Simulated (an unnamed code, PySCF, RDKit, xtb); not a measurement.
# Isomers of C6H7FOSi, a sample narrowed down

Which of a sample of isomers of C6H7FOSi is the most stable in the gas at 298.15 K, and what are its properties? The sample is small against all isomers, and the most stable one of this formula need not be in it.

The funnel: GFN2-xTB relaxations, single points with a density functional, relaxations at B3LYP-D3(BJ)/def2-SVP, harmonic vibrations (at GFN2-xTB), and a last energy at a higher level. All values are calculated.

## (1) Candidates

Isomers were taken from a list of plausible structures; this is a sample, not all of them. That gives 14 candidates.

```csv
label,SMILES,spin
c073,C#C[C@@H]1C[SiH2][C@]1(F)C=O,singlet
c085,Fc1ccc([SiH]2CC2)o1,singlet
c108,C#C[Si@]1(O)CC=C(F)C1,singlet
c114,C#CC[SiH2]C(=O)C(=C)F,singlet
c211,C=C[C@@H]1[SiH2][C@H]1C(F)=C=O,singlet
c243,Fc1cccc(O[SiH3])c1,singlet
c284,O[SiH2]c1cccc(F)c1,singlet
c345,F[SiH2]O[C@@]12[C@@H]3[C@H]4[C@@H]3[C@@H]1[C@H]42,singlet
c483,C=C[C@@H]1[SiH2][C@@H]1C(F)=C=O,singlet
c586,C=CO[Si@@H]1C=CC=C1F,singlet
c690,C#C[C@@H]1C[SiH2][C@@]1(F)C=O,singlet
c712,F[C@@]12OC=C[C@@H]1C=C[SiH2]2,singlet
c730,F[SiH2][C@]12C=C[C@H](C=C1)O2,singlet
c992,CC1=C[Si@H](F)C(C=O)=C1,singlet
```

Candidates are built by distance geometry, with a force field where one applies, in up to four conformers (letters a to d).

## (2) Cheap relaxation of all starts

All 37 starts are relaxed the same way. One of them, c730a (taken from a list of plausible isomers, embedded by distance geometry and MMFF94), in full:

File start.xyz:

```xyz
16
c730a
C     -1.901018    -0.180533     0.114114
C     -1.898316    -0.695135     1.537412
C     -0.607826    -0.828078     1.944561
C      0.210369    -0.364016     0.743424
C     -0.034500     1.082500     0.468611
C     -1.261728     1.214368     0.061943
F     -4.661798     0.353035    -0.311661
O     -0.671605    -0.937586    -0.333880
Si    -3.418835    -0.485363    -0.944496
H     -3.279594    -0.068237    -2.365323
H     -3.872236    -1.940771    -0.913600
H     -2.817954    -0.899142     2.132174
H     -0.266267    -1.131294     2.868614
H      1.231126    -0.784210     0.630398
H      0.700230     1.855706     0.632917
H     -1.815074     2.158352    -0.137511
```

The run is started by

```console
xtb start.xyz --gfn 2 --opt
```

Log, cut to the lines that bear on the results:

```text
* xtb version 6.7.1
[...]
          :  # basis functions                  49          :
[...]
          :  # electrons                        48          :
[...]
          :  Hamiltonian                  GFN2-xTB          :
[...]
          :  net charge                          0          :
          :  unpaired electrons                  0          :
[...]
   *** convergence criteria satisfied after 14 iterations ***
[...]
   *** GEOMETRY OPTIMIZATION CONVERGED AFTER 8 ITERATIONS ***
[...]
   *** convergence criteria satisfied after 3 iterations ***
[...]
         ::                     SUMMARY                     ::
         :::::::::::::::::::::::::::::::::::::::::::::::::::::
         :: total energy             -26.930659786834 Eh    ::
         :: gradient norm              0.000611243158 Eh/a0 ::
         :: HOMO-LUMO gap              4.273353756031 eV    ::
         ::.................................................::
         :: SCC energy               -27.237490440944 Eh    ::
         :: -> isotropic ES            0.047568645410 Eh    ::
         :: -> anisotropic ES          0.000800591295 Eh    ::
         :: -> anisotropic XC          0.006972242578 Eh    ::
         :: -> dispersion             -0.013869588834 Eh    ::
         :: repulsion energy           0.306830654110 Eh    ::
         :: add. restraining           0.000000000000 Eh    ::
         :: total charge               0.000000000000 e     ::
         :::::::::::::::::::::::::::::::::::::::::::::::::::::
[...]
        24        2.0000           -0.3971836             -10.8079 (HOMO)
        25                         -0.2401407              -6.5346 (LUMO)
[...]
          | TOTAL ENERGY              -26.930659786834 Eh   |
          | GRADIENT NORM               0.000611243158 Eh/α |
          | HOMO-LUMO GAP               4.273353756031 eV   |
           -------------------------------------------------
[...]
```

## (3) What the search left

37 of the 37 relaxations converged; 7 ended on a minimum already found. 30 distinct structures remain, the lowest 22 here:

```csv
label,start,SMILES after,spin,energy (kcal/mol)
c243a,drawn,Fc1cccc(O[SiH3])c1,singlet,0.0
c243b,drawn,Fc1cccc(O[SiH3])c1,singlet,0.1
c284b,drawn,O[SiH2]c1cccc(F)c1,singlet,12.1
c284a,drawn,O[SiH2]c1cccc(F)c1,singlet,12.1
c345b,drawn,F[SiH2]O[C@@]12[C@@H]3[C@H]4[C@@H]3[C@@H]1[C@H]42,singlet,36.1
c345a,drawn,F[SiH2]O[C@@]12[C@@H]3[C@H]4[C@@H]3[C@@H]1[C@H]42,singlet,36.6
c992a,drawn,CC1=C[Si@H](F)C(C=O)=C1,singlet,41.5
c730a,drawn,F[SiH2][C@]12C=C[C@H](C=C1)O2,singlet,42.1
c992b,drawn,CC1=C[Si@H](F)C(C=O)=C1,singlet,42.6
c730b,drawn,F[SiH2][C@]12C=C[C@H](C=C1)O2,singlet,42.7
c712a,drawn,F[C@@]12OC=C[C@@H]1C=C[SiH2]2,singlet,61.5
c586d,drawn,C=CO[Si@@H]1C=CC=C1F,singlet,65.3
c586c,drawn,C=CO[Si@@H]1C=CC=C1F,singlet,67.1
c586a,drawn,C=CO[Si@@H]1C=CC=C1F,singlet,67.2
c586b,drawn,C=CO[Si@@H]1C=CC=C1F,singlet,67.3
c108a,drawn,C#C[Si@]1(O)CC=C(F)C1,singlet,72.1
c108b,drawn,C#C[Si@]1(O)CC=C(F)C1,singlet,72.6
c085a,drawn,Fc1ccc([SiH]2CC2)o1,singlet,82.3
c073a,drawn,C#C[C@@H]1C[SiH2][C@]1(F)C=O,singlet,106.8
c690b,drawn,C#C[C@@H]1C[SiH2][C@@]1(F)C=O,singlet,107.1
c073c,drawn,C#C[C@@H]1C[SiH2][C@]1(F)C=O,singlet,109.8
c690c,drawn,C#C[C@@H]1C[SiH2][C@@]1(F)C=O,singlet,111.9
```

## (4) Single points on the low minima

A choice of the minima (the low ones first, few conformers of a pattern, up to a cap) and the lowest that fell apart get a single point at r2SCAN-D4/def2-SVP on the tight-binding geometry, and one at HF/STO-3G for comparison. The lowest singlets are also tried as triplets at the same geometry (label ending in t). The first, c243a:

File input.yaml:

```yaml
crystal:
  periodic: [false, false, false]
  atoms:
    - symbol: C
      position_ang: [0.668637, -1.277250, 1.475595]
    - symbol: C
      position_ang: [0.995674, -2.392618, 0.727887]
    - symbol: C
      position_ang: [0.607447, -2.423241, -0.601135]
    - symbol: C
      position_ang: [-0.085961, -1.366546, -1.158705]
    - symbol: C
      position_ang: [-0.406764, -0.249027, -0.388901]
    - symbol: C
      position_ang: [-0.024179, -0.205520, 0.946727]
    - symbol: F
      position_ang: [1.036879, -1.226321, 2.773180]
    - symbol: O
      position_ang: [-1.080158, 0.752619, -0.975892]
    - symbol: Si
      position_ang: [-1.630685, 2.203097, -0.474659]
    - symbol: H
      position_ang: [1.537953, -3.206248, 1.180595]
    - symbol: H
      position_ang: [0.850528, -3.281821, -1.207775]
    - symbol: H
      position_ang: [-0.389666, -1.385421, -2.193433]
    - symbol: H
      position_ang: [-2.212468, 2.660122, -1.724474]
    - symbol: H
      position_ang: [-2.607898, 2.038451, 0.602658]
    - symbol: H
      position_ang: [-0.526569, 3.039773, -0.001122]
    - symbol: H
      position_ang: [-0.262105, 0.648222, 1.560715]
basis:
  gaussian: {orbitals: def2-SVP}
total_charge: 0
hamiltonian: {xc: {name: r2SCAN}, dispersion: d4}
scf: {lower_state_search: "off"}
```

The run is started by

```console
dft run input.yaml --threads 4 --pin off --max-ram 7830MiB --events-out events.jsonl --progress --plain --runs-dir runs
```

Log, cut to the lines that bear on the results:

```text
Warning: RAYON_NUM_THREADS=4 ignored (pool sized by the plan → 4); use --threads N
Functional definition: r2SCAN
  name "r2SCAN"
[...]
1841 factors; their error is unknown
[...]
mean field -18960.59820176 eV, -696.7891319595 hartree, gradient 2.5e-6 eV, S^2 0.000000; 0 other end points of the search recorded, 0 dependent functions left out
reference -18960.59821340 eV, -696.7891323875 hartree; 37, 37 occupied and 128, 128 virtual orbitals, 1841 factors
Total energy: -18960.71990446 eV, -696.7936044515 hartree
Checks for a lower state left out: stability, starts, cluster_reference, orbital_swaps, neighbouring_geometries, increment
```

Run time: 3 s. Hardware: 4 threads of Arm Neoverse V1, shared host; peak memory 0.23 GiB.

Relative energies in kcal/mol, each column from its lowest structure that stays in one piece:

```csv
label,SMILES,spin,GFN2-xTB,HF/STO-3G,r2SCAN-D4/def2-SVP
c284b,O[SiH2]c1cccc(F)c1,singlet,12.1,1.0,0.0
c284a,O[SiH2]c1cccc(F)c1,singlet,12.1,0.9,0.0
c243b,Fc1cccc(O[SiH3])c1,singlet,0.1,0.0,10.9
c243a,Fc1cccc(O[SiH3])c1,singlet,0.0,0.0,11.0
c284bt,O[SiH2]c1cccc(F)c1,triplet,–,–,93.4
c243bt,Fc1cccc(O[SiH3])c1,triplet,–,–,105.2
```

## (5) Third filter: density-functional geometries

3 candidates are relaxed at B3LYP-D3(BJ)/def2-SVP (chosen among the lowest in one piece, one conformer a pattern, with other spins of them). The first, c284b:

File input.yaml:

```yaml
crystal:
  periodic: [false, false, false]
  atoms:
    - {symbol: C, position_ang: [-1.181633, -0.789759, 0.701113]}
    - {symbol: C, position_ang: [-0.313548, -0.232857, -0.233723]}
    - {symbol: C, position_ang: [0.063803, 1.096442, -0.168627]}
    - {symbol: C, position_ang: [-0.421074, 1.911338, 0.840345]}
    - {symbol: C, position_ang: [-1.285793, 1.358081, 1.765926]}
    - {symbol: C, position_ang: [-1.669989, 0.033038, 1.710938]}
    - {symbol: F, position_ang: [-1.769112, 2.140308, 2.759284]}
    - {symbol: O, position_ang: [-2.193166, -3.157475, 2.047212]}
    - {symbol: Si, position_ang: [-1.719738, -2.602585, 0.595952]}
    - {symbol: H, position_ang: [-1.631382, -3.128835, 2.817185]}
    - {symbol: H, position_ang: [-2.940212, -2.755134, -0.183496]}
    - {symbol: H, position_ang: [-0.585658, -3.375465, 0.081900]}
    - {symbol: H, position_ang: [0.072892, -0.856832, -1.025977]}
    - {symbol: H, position_ang: [0.740235, 1.505161, -0.904724]}
    - {symbol: H, position_ang: [-0.142247, 2.950507, 0.915692]}
    - {symbol: H, position_ang: [-2.351843, -0.350893, 2.454866]}
basis:
  gaussian:
    orbitals: def2-SVP
hamiltonian:
  xc: {name: B3LYP}
  dispersion: d3bj
scf:
  lower_state_search: off
relax:
  f_tol: 0.006
```

The run is started by

```console
dft run input.yaml --threads 4 --pin off --max-ram 7830MiB --events-out events.jsonl --progress --plain --runs-dir runs
```

Log, cut to the lines that bear on the results:

```text
Warning: RAYON_NUM_THREADS=4 ignored (pool sized by the plan → 4); use --threads N
[...]
Functional definition: B3LYP
  name "B3LYP"
[...]
1846 factors; integrals over basis functions are off by at most 4.0e-4 eV
[...]
mean field -18968.23395136 eV, -697.0697405819 hartree, gradient 6.9e-6 eV, S^2 0.000000; 0 other end points of the search recorded, 0 dependent functions left out
[...]
Atom 12 at     0.104507    -0.875015    -1.044608 Å, force    -0.001165    -0.000305    -0.001157 eV/Å
Atom 13 at     0.756532     1.514399    -0.913597 Å, force     0.000047    -0.000048     0.000422 eV/Å
Atom 14 at    -0.148601     2.964975     0.928823 Å, force    -0.000128    -0.000201    -0.000215 eV/Å
Atom 15 at    -2.367354    -0.364568     2.482472 Å, force     0.000426     0.000281    -0.000030 eV/Å
Dipole moment:     0.388878     0.019164    -0.093253 e Å
Checks for a lower state left out: stability, starts, cluster_reference, orbital_swaps, neighbouring_geometries, increment
```

It took 33 s on 4 threads of Arm Neoverse V1, shared host; peak memory 0.47 GiB.

Energy change by step (eV): 0.0000, -0.1055, -0.1204, -0.1244, -0.1266, -0.1274, -0.1274, -0.1275, -0.1275.

After the run. Bond lengths: C1–C2 1.406 Å, C2–C3 1.398 Å, C3–C4 1.397 Å, C4–C5 1.393 Å, C1–C6 1.406 Å, C5–C6 1.392 Å, C5–F7 1.341 Å, C1–Si9 1.881 Å, O8–Si9 1.672 Å, O8–H10 0.965 Å, Si9–H11 1.486 Å, Si9–H12 1.495 Å, C2–H13 1.094 Å, C3–H14 1.093 Å, C4–H15 1.091 Å, C6–H16 1.093 Å. Some angles: C1–C2–C3 120.7°, C2–C1–C6 118.8°, C2–C1–Si9 121.7°, C6–C1–Si9 119.5°, C2–C3–C4 120.4°, C3–C4–C5 118.6°, C4–C5–C6 121.8°, C4–C5–F7 119.0°, C6–C5–F7 119.2°, C1–C6–C5 119.6°.

## (6) After refinement

```csv
label,spin,r2SCAN-D4/def2-SVP (kcal/mol),"B3LYP-D3(BJ)/def2-SVP, relaxed (kcal/mol)",time
c284b,singlet,0.0,0.0,33 s
c243b,singlet,10.9,9.7,32 s
c284bt,triplet,93.4,83.6,80 s
```

c284b: Bond lengths: C1–C2 1.406 Å, C2–C3 1.398 Å, C3–C4 1.397 Å, C4–C5 1.393 Å, C1–C6 1.406 Å, C5–C6 1.392 Å, C5–F7 1.341 Å, C1–Si9 1.881 Å, O8–Si9 1.672 Å, O8–H10 0.965 Å, Si9–H11 1.486 Å, Si9–H12 1.495 Å, C2–H13 1.094 Å, C3–H14 1.093 Å, C4–H15 1.091 Å, C6–H16 1.093 Å. Some angles: C1–C2–C3 120.7°, C2–C1–C6 118.8°, C2–C1–Si9 121.7°, C6–C1–Si9 119.5°, C2–C3–C4 120.4°, C3–C4–C5 118.6°, C4–C5–C6 121.8°, C4–C5–F7 119.0°, C6–C5–F7 119.2°, C1–C6–C5 119.6°.

c243b: Bond lengths: C1–C2 1.395 Å, C2–C3 1.396 Å, C3–C4 1.397 Å, C4–C5 1.404 Å, C1–C6 1.390 Å, C5–C6 1.402 Å, C1–F7 1.341 Å, C5–O8 1.357 Å, O8–Si9 1.683 Å, C2–H10 1.091 Å, C3–H11 1.092 Å, C4–H12 1.092 Å, Si9–H13 1.490 Å, Si9–H14 1.490 Å, Si9–H15 1.482 Å, C6–H16 1.090 Å. Some angles: C1–C2–C3 118.0°, C2–C1–C6 122.4°, C2–C1–F7 119.0°, C6–C1–F7 118.6°, C2–C3–C4 121.1°, C3–C4–C5 119.6°, C4–C5–C6 120.0°, C4–C5–O8 122.8°, C6–C5–O8 117.2°, C1–C6–C5 118.8°.

c284bt: Bond lengths: C1–C2 1.525 Å, C2–C3 1.379 Å, C3–C4 1.404 Å, C4–C5 1.497 Å, C1–C6 1.425 Å, C5–C6 1.365 Å, C5–F7 1.332 Å, C1–Si9 1.852 Å, O8–Si9 1.675 Å, O8–H10 0.965 Å, Si9–H11 1.492 Å, Si9–H12 1.499 Å, C2–H13 1.092 Å, C3–H14 1.093 Å, C4–H15 1.089 Å, C6–H16 1.093 Å. Some angles: C1–C2–C3 121.8°, C2–C1–C6 116.5°, C2–C1–Si9 122.3°, C6–C1–Si9 121.2°, C2–C3–C4 121.0°, C3–C4–C5 117.0°, C4–C5–C6 123.4°, C4–C5–F7 115.1°, C6–C5–F7 121.5°, C1–C6–C5 120.3°.

## (7) Harmonic analysis of the finalists

The lowest few in one piece go on as finalists. In this search the thermal terms come from GFN2-xTB at its own nearest minimum. The first, c284b:

File start.xyz:

```xyz
16
c284b
C     -1.189041    -0.800811     0.697267
C     -0.304514    -0.249046    -0.246454
C      0.069155     1.095691    -0.174584
C     -0.426201     1.912706     0.844988
C     -1.296151     1.358504     1.781178
C     -1.683717     0.022760     1.723248
F     -1.770962     2.135066     2.766626
O     -2.224825    -3.122656     2.116550
Si    -1.739305    -2.596683     0.605370
H     -1.566151    -3.085827     2.820419
H     -2.934013    -2.765728    -0.261847
H     -0.607824    -3.398726     0.048016
H      0.104507    -0.875015    -1.044608
H      0.756532     1.514399    -0.913597
H     -0.148601     2.964975     0.928823
H     -2.367354    -0.364568     2.482472
```

The run is started by

```console
xtb start.xyz --gfn 2 --ohess tight
```

Log, cut to the lines that bear on the results:

```text
[...]
         ::                     SUMMARY                     ::
         :::::::::::::::::::::::::::::::::::::::::::::::::::::
         :: total energy             -26.978545437628 Eh    ::
         :: gradient norm              0.000077777370 Eh/a0 ::
         :: HOMO-LUMO gap              4.130569176612 eV    ::
         ::.................................................::
         :: SCC energy               -27.330891474478 Eh    ::
         :: -> isotropic ES            0.048597989396 Eh    ::
         :: -> anisotropic ES          0.003013154132 Eh    ::
         :: -> anisotropic XC          0.005431234321 Eh    ::
         :: -> dispersion             -0.013182575785 Eh    ::
         :: repulsion energy           0.352346036851 Eh    ::
         :: add. restraining           0.000000000000 Eh    ::
         :: total charge               0.000000000000 e     ::
         :::::::::::::::::::::::::::::::::::::::::::::::::::::
[...]
          | TOTAL ENERGY              -26.978545437637 Eh   |
          | TOTAL ENTHALPY            -26.858738765306 Eh   |
          | TOTAL FREE ENERGY         -26.903615680782 Eh   |
          | GRADIENT NORM               0.000077768757 Eh/α |
[...]
```

## (8) Thermal terms of the finalists

As xtb prints them, at 298.15 K, with its own treatment of low modes:

```csv
label,SMILES,spin,lowest mode (cm⁻¹),zero-point (kcal/mol),G − E (kcal/mol)
c284b,O[SiH2]c1cccc(F)c1,singlet,33,68.7,47.0
c243b,Fc1cccc(O[SiH3])c1,singlet,51,67.7,46.3
c284bt,O[SiH2]c1cccc(F)c1,triplet,46,65.6,43.4
```

## (9) Energies at the top level

Each finalist gets a single point at CCSD(T)/def2-SVP + MP2/def2-TZVPP - MP2/def2-SVP.

c284b, CCSD(T)/def2-SVP:

File input.yaml:

```yaml
crystal:
  periodic: [false, false, false]
  atoms:
    - symbol: C
      position_ang: [-1.189041, -0.800811, 0.697267]
    - symbol: C
      position_ang: [-0.304514, -0.249046, -0.246454]
    - symbol: C
      position_ang: [0.069155, 1.095691, -0.174584]
    - symbol: C
      position_ang: [-0.426201, 1.912706, 0.844988]
    - symbol: C
      position_ang: [-1.296151, 1.358504, 1.781178]
    - symbol: C
      position_ang: [-1.683717, 0.022760, 1.723248]
    - symbol: F
      position_ang: [-1.770962, 2.135066, 2.766626]
    - symbol: O
      position_ang: [-2.224825, -3.122656, 2.116550]
    - symbol: Si
      position_ang: [-1.739305, -2.596683, 0.605370]
    - symbol: H
      position_ang: [-1.566151, -3.085827, 2.820419]
    - symbol: H
      position_ang: [-2.934013, -2.765728, -0.261847]
    - symbol: H
      position_ang: [-0.607824, -3.398726, 0.048016]
    - symbol: H
      position_ang: [0.104507, -0.875015, -1.044608]
    - symbol: H
      position_ang: [0.756532, 1.514399, -0.913597]
    - symbol: H
      position_ang: [-0.148601, 2.964975, 0.928823]
    - symbol: H
      position_ang: [-2.367354, -0.364568, 2.482472]
basis:
  gaussian:
    orbitals: def2-SVP
correlation:
  method: ccsd_t
  frozen_orbitals: {C: 1, H: 0, F: 1, Si: 5, O: 1}
```

The run is started by

```console
dft run input.yaml --threads 4 --pin off --max-ram 7830MiB --events-out events.jsonl --progress --plain --runs-dir runs
```

Log, cut to the lines that bear on the results:

```text
Warning: RAYON_NUM_THREADS=4 ignored (pool sized by the plan → 4); use --threads N
Functional definition: HF
  name "HF"
[...]
1659 factors; integrals over basis functions are off by at most 1.5e-3 eV
[...]
mean field -18889.04698012 eV, -694.1596730634 hartree, gradient 1.7e-6 eV, S^2 0.000000; 0 other end points of the search recorded, 0 dependent functions left out; unrestricted orbitals would lower it
13 core orbitals not correlated: weight in the atoms' cores, before any rotation towards them, 1.000 or more for the frozen orbitals, at most 0.000 for the correlated occupied ones
reference -18889.04698012 eV, -694.1596730634 hartree; 24, 24 occupied and 128, 128 virtual orbitals, 1659 factors
second order -33.69558905 eV of doubles, -0.00000000 eV of singles
cycle   1  -33.98188350 eV  change   -2.9e-1 eV  update   1.4e-1
[...]
cycle   9  -35.11358999 eV  change   -1.3e-5 eV  update   2.4e-5
perturbative correction -1.29190227 eV, -0.0474765329 hartree
Total energy: -18925.45247238 eV, -695.4975502276 hartree
```

Run time: 77 s. Hardware: 4 threads of Arm Neoverse V1, shared host; peak memory 1.9 GiB.

## (10) c284b at MP2/def2-TZVPP

File input.yaml:

```yaml
crystal:
  periodic: [false, false, false]
  atoms:
    - {symbol: C, position_ang: [-1.189041, -0.800811, 0.697267]}
    - {symbol: C, position_ang: [-0.304514, -0.249046, -0.246454]}
    - {symbol: C, position_ang: [0.069155, 1.095691, -0.174584]}
    - {symbol: C, position_ang: [-0.426201, 1.912706, 0.844988]}
    - {symbol: C, position_ang: [-1.296151, 1.358504, 1.781178]}
    - {symbol: C, position_ang: [-1.683717, 0.022760, 1.723248]}
    - {symbol: F, position_ang: [-1.770962, 2.135066, 2.766626]}
    - {symbol: O, position_ang: [-2.224825, -3.122656, 2.116550]}
    - {symbol: Si, position_ang: [-1.739305, -2.596683, 0.605370]}
    - {symbol: H, position_ang: [-1.566151, -3.085827, 2.820419]}
    - {symbol: H, position_ang: [-2.934013, -2.765728, -0.261847]}
    - {symbol: H, position_ang: [-0.607824, -3.398726, 0.048016]}
    - {symbol: H, position_ang: [0.104507, -0.875015, -1.044608]}
    - {symbol: H, position_ang: [0.756532, 1.514399, -0.913597]}
    - {symbol: H, position_ang: [-0.148601, 2.964975, 0.928823]}
    - {symbol: H, position_ang: [-2.367354, -0.364568, 2.482472]}
basis:
  gaussian:
    orbitals: def2-TZVPP
correlation:
  method: mp2
  frozen_orbitals: {C: 1, H: 0, F: 1, Si: 5, O: 1}
```

The run is started by

```console
dft run input.yaml --threads 4 --pin off --max-ram 7830MiB --events-out events.jsonl --progress --plain --runs-dir runs
```

Log, cut to the lines that bear on the results:

```text
Warning: RAYON_NUM_THREADS=4 ignored (pool sized by the plan → 4); use --threads N
[... 2 set-up lines as earlier in the session ...]
[...]
2368 factors; integrals over basis functions are off by at most 1.0e-3 eV
[...]
mean field -18904.81698387 eV, -694.7392100120 hartree, gradient 8.4e-6 eV, S^2 0.000000; 0 other end points of the search recorded, 0 dependent functions left out; unrestricted orbitals would lower it
[...]
13 core orbitals not correlated: weight in the atoms' cores, before any rotation towards them, 1.000 or more for the frozen orbitals, at most 0.000 for the correlated occupied ones
reference -18904.81698387 eV, -694.7392100120 hartree; 24, 24 occupied and 351, 351 virtual orbitals, 2368 factors
second order -42.08293547 eV of doubles, -0.00000000 eV of singles
Total energy: -18946.89991934 eV, -696.2857293656 hartree
```

It took 19 s on 4 threads of Arm Neoverse V1, shared host; peak memory 1.6 GiB.

(Continued in part 2 of 2.)
